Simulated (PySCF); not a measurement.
# GeH7NSSi: core binding energies at several levels of theory, part 3 of 3

PySCF 2.14.0. Atoms count from 0.

**10. X-ray photoelectron lines: SCAN, non-relativistic**

The job: settings as JSON, then the geometry in Å.

```
{"job": {"kind": "xps", "x2c": false}, "charge": 0, "multiplicity": 1}
N     -1.256464     0.552163    -0.780578
Ge    -1.179431    -0.665679     0.583546
S      0.767279    -0.294867     1.602059
Si     1.885836     0.217204    -0.168221
H     -1.492798     1.507282    -0.528565
H     -1.781300     0.270176    -1.603211
H     -2.256865    -0.530387     1.677736
H     -1.217946    -2.049281    -0.087067
H      1.601106    -0.728910    -1.286833
H      3.316082     0.074396     0.238395
H      1.662691     1.621252    -0.615433
```

Method: delta-SCF UKS SCAN, pcX-2 on the ionised atom, pcseg-1 elsewhere, non-relativistic.

Output:

```text
ground state, core basis on atom 0 (N), 143 functions
  cycle   1  E = -2823.33929897  |g| = 5.52e-01
  cycle   2  E = -2823.20104667  |g| = 9.28e-01
  cycle   3  E = -2823.40739520  |g| = 1.05e-01
  cycle   4  E = -2823.40947085  |g| = 5.12e-02
  cycle   5  E = -2823.41023712  |g| = 1.29e-02
  cycle   6  E = -2823.41028577  |g| = 3.56e-03
  cycle   7  E = -2823.41029061  |g| = 1.42e-03
  cycle   8  E = -2823.41028986  |g| = 2.24e-04
  E(ground) = -2823.58739466 Eh
hole in N 1s of atom 0
  cycle   1  E = -2807.83354057  |g| = 1.86e+00
  cycle   2  E = -2806.05188433  |g| = 2.41e+00
  cycle   3  E = -2808.25292736  |g| = 6.60e-01
  cycle   4  E = -2808.37510298  |g| = 4.83e-01
  cycle   5  E = -2808.53809439  |g| = 1.12e-01
  cycle   6  E = -2808.54412434  |g| = 3.07e-02
  cycle   7  E = -2808.54471938  |g| = 1.19e-02
  cycle   8  E = -2808.54481504  |g| = 2.35e-03
  cycle   9  E = -2808.54481929  |g| = 1.21e-03
  cycle  10  E = -2808.54482119  |g| = 3.90e-04
  E(ion) = -2808.72165670 Eh   <S^2> = 0.7658   hole on atom = 1.000   binding energy = 404.517 eV
ground state, core basis on atom 2 (S), 154 functions
  cycle   1  E = -2823.42314292  |g| = 5.47e-02
  cycle   2  E = -2823.42251210  |g| = 6.66e-02
  cycle   3  E = -2823.42355357  |g| = 1.26e-02
  cycle   4  E = -2823.42360058  |g| = 5.20e-03
  cycle   5  E = -2823.42360695  |g| = 1.62e-03
  cycle   6  E = -2823.42360811  |g| = 2.35e-04
  E(ground) = -2823.58937991 Eh
hole in S 1s of atom 2
  cycle   1  E = -2731.49578090  |g| = 5.04e+00
  cycle   2  E = -2731.48073471  |g| = 2.28e+00
  cycle   3  E = -2731.63717291  |g| = 1.34e+00
  cycle   4  E = -2732.63993630  |g| = 3.85e-01
  cycle   5  E = -2732.69501044  |g| = 2.21e-01
  cycle   6  E = -2732.71832809  |g| = 5.66e-02
  cycle   7  E = -2732.71938167  |g| = 2.05e-02
  cycle   8  E = -2732.71959187  |g| = 7.32e-03
  cycle   9  E = -2732.71962124  |g| = 1.11e-03
  cycle  10  E = -2732.71962181  |g| = 2.95e-04
  E(ion) = -2732.87630160 Eh   <S^2> = 0.7513   hole on atom = 1.000   binding energy = 2468.429 eV
hole in S 2p of atom 2
  cycle   1  E = -2816.75969089  |g| = 1.53e+00
  cycle   2  E = -2816.48272933  |g| = 1.39e+00
  cycle   3  E = -2817.10525623  |g| = 4.35e-01
  cycle   4  E = -2817.19396377  |g| = 2.13e-01
  cycle   5  E = -2817.21147035  |g| = 8.48e-02
  cycle   6  E = -2817.21545265  |g| = 1.21e-02
  cycle   7  E = -2817.21552690  |g| = 5.21e-03
  cycle   8  E = -2817.21554341  |g| = 1.27e-03
  cycle   9  E = -2817.21554215  |g| = 4.27e-04
  E(ion) = -2817.38876788 Eh   <S^2> = 0.7536   hole on atom = 1.001   binding energy = 168.727 eV
  2p3/2 = 168.444 eV   2p1/2 = 169.661 eV
ground state, core basis on atom 3 (Si), 154 functions
  cycle   1  E = -2823.43258463  |g| = 2.67e-02
  cycle   2  E = -2823.43249349  |g| = 2.37e-02
  cycle   3  E = -2823.43263332  |g| = 1.11e-02
  cycle   4  E = -2823.43266957  |g| = 3.31e-03
  cycle   5  E = -2823.43267304  |g| = 8.22e-04
  cycle   6  E = -2823.43267220  |g| = 1.20e-04
  E(ground) = -2823.57066152 Eh
hole in Si 1s of atom 3
  cycle   1  E = -2754.65988543  |g| = 4.32e+00
  cycle   2  E = -2754.10930858  |g| = 2.36e+00
  cycle   3  E = -2754.86215152  |g| = 1.08e+00
  cycle   4  E = -2755.63938154  |g| = 3.63e-01
  cycle   5  E = -2755.70708206  |g| = 1.37e-01
  cycle   6  E = -2755.71441755  |g| = 6.57e-02
  cycle   7  E = -2755.71641583  |g| = 2.23e-02
  cycle   8  E = -2755.71670133  |g| = 7.66e-03
  cycle   9  E = -2755.71674078  |g| = 1.96e-03
  cycle  10  E = -2755.71674443  |g| = 8.06e-04
  cycle  11  E = -2755.71674483  |g| = 3.12e-04
  E(ion) = -2755.86309113 Eh   <S^2> = 0.7528   hole on atom = 1.000   binding energy = 1842.417 eV
hole in Si 2p of atom 3
  cycle   1  E = -2819.15118138  |g| = 1.22e+00
  cycle   2  E = -2818.63649071  |g| = 1.34e+00
  cycle   3  E = -2819.35568844  |g| = 4.21e-01
  cycle   4  E = -2819.46899786  |g| = 1.41e-01
  cycle   5  E = -2819.47773897  |g| = 6.06e-02
  cycle   6  E = -2819.47978241  |g| = 1.99e-02
  cycle   7  E = -2819.47997608  |g| = 6.92e-03
  cycle   8  E = -2819.48000086  |g| = 3.15e-03
  cycle   9  E = -2819.48000477  |g| = 5.51e-04
  cycle  10  E = -2819.48000658  |g| = 2.75e-04
  E(ion) = -2819.63079299 Eh   <S^2> = 0.7526   hole on atom = 1.002   binding energy = 107.209 eV
  2p3/2 = 106.968 eV   2p1/2 = 107.586 eV
```

It took 26 s on 1 thread of Arm Neoverse V1, shared host; peak memory 0.51 GiB.

Binding energies by hole, beside the orbital energy of the ground state; the difference holds orbital relaxation and, for a density functional, its self-interaction error:

```
       hole  stands for                 environment  ΔSCF (eV; 2p as the shell's mean)  −ε (eV)   ⟨S²⟩
  N1s on N0          N0  nitrogen bonded to Ge, 2 H                             404.52    385.8  0.766
  S1s on S2          S2     sulfur bonded to Ge, Si                            2468.43   2407.1  0.751
  S2p on S2          S2     sulfur bonded to Ge, Si                             168.85    157.7  0.754
Si1s on Si3         Si3    silicon bonded to S, 3 H                            1842.42   1789.6  0.753
Si2p on Si3         Si3    silicon bonded to S, 3 H                             107.17     96.6  0.753
```

With the spin-orbit splitting: S2 2p3/2 168.44, 2p1/2 169.66 eV; Si3 2p3/2 106.97, 2p1/2 107.59 eV. The table gives each 2p level as the mean over the whole 2p shell (two parts 2p3/2, one part 2p1/2), which differs a little from the single hole in the log.

**11. What came out**

The summary covers parts 1 to 3.

| quantity | value |
| --- | --- |
| point group | C1 |
| rotational constants (main isotopes) | 4.38, 1.73, 1.34 GHz |
| N1s binding energies, SCAN/pcX-2 | N0 404.72 eV |
| S1s binding energies, SCAN/pcX-2 | S2 2476.15 eV |
| S2p binding energies, SCAN/pcX-2 | S2 168.81 eV |
| Si1s binding energies, SCAN/pcX-2 | Si3 1846.75 eV |
| Si2p binding energies, SCAN/pcX-2 | Si3 107.12 eV |
| N1s binding energies, B3LYP/pcX-2 | N0 404.62 eV |
| S1s binding energies, B3LYP/pcX-2 | S2 2473.96 eV |
| S2p binding energies, B3LYP/pcX-2 | S2 168.45 eV |
| Si1s binding energies, B3LYP/pcX-2 | Si3 1845.37 eV |
| Si2p binding energies, B3LYP/pcX-2 | Si3 107.06 eV |
| N1s binding energies, PBE0/pcX-2 | N0 404.16 eV |
| S1s binding energies, PBE0/pcX-2 | S2 2473.39 eV |
| S2p binding energies, PBE0/pcX-2 | S2 168.32 eV |
| Si1s binding energies, PBE0/pcX-2 | Si3 1844.54 eV |
| Si2p binding energies, PBE0/pcX-2 | Si3 106.75 eV |
| N1s binding energies, PBE/pcX-2 | N0 403.82 eV |
| S1s binding energies, PBE/pcX-2 | S2 2472.05 eV |
| S2p binding energies, PBE/pcX-2 | S2 167.94 eV |
| Si1s binding energies, PBE/pcX-2 | Si3 1843.36 eV |
| Si2p binding energies, PBE/pcX-2 | Si3 106.38 eV |
| N1s binding energies, HF/pcX-2 | N0 404.37 eV |
| S1s binding energies, HF/pcX-2 | S2 2476.94 eV |
| S2p binding energies, HF/pcX-2 | S2 168.14 eV |
| Si1s binding energies, HF/pcX-2 | Si3 1847.72 eV |
| Si2p binding energies, HF/pcX-2 | Si3 106.64 eV |
| N1s binding energies, SCAN/pcX-1 | N0 404.75 eV |
| S1s binding energies, SCAN/pcX-1 | S2 2476.17 eV |
| S2p binding energies, SCAN/pcX-1 | S2 168.94 eV |
| Si1s binding energies, SCAN/pcX-1 | Si3 1846.82 eV |
| Si2p binding energies, SCAN/pcX-1 | Si3 107.28 eV |
| N1s binding energies, SCAN/def2-TZVP | N0 405.29 eV |
| S1s binding energies, SCAN/def2-TZVP | S2 2480.30 eV |
| S2p binding energies, SCAN/def2-TZVP | S2 169.27 eV |
| Si1s binding energies, SCAN/def2-TZVP | Si3 1850.60 eV |
| Si2p binding energies, SCAN/def2-TZVP | Si3 107.36 eV |
| N1s binding energies, SCAN/pcX-2, non-relativistic | N0 404.52 eV |
| S1s binding energies, SCAN/pcX-2, non-relativistic | S2 2468.43 eV |
| S2p binding energies, SCAN/pcX-2, non-relativistic | S2 168.85 eV |
| Si1s binding energies, SCAN/pcX-2, non-relativistic | Si3 1842.42 eV |
| Si2p binding energies, SCAN/pcX-2, non-relativistic | Si3 107.17 eV |

What this shows: Single values in the summary come from the first run of each kind that ended normally (SCAN/pcX-2), which need not be the best level. The optimisation took 12 steps and gained 0.248 eV; among the close pairs (by a distance rule), Si3–H9 changed most, from 1.427 to 1.494 Å. No frequency check was run at this level, so the end point may be a saddle.
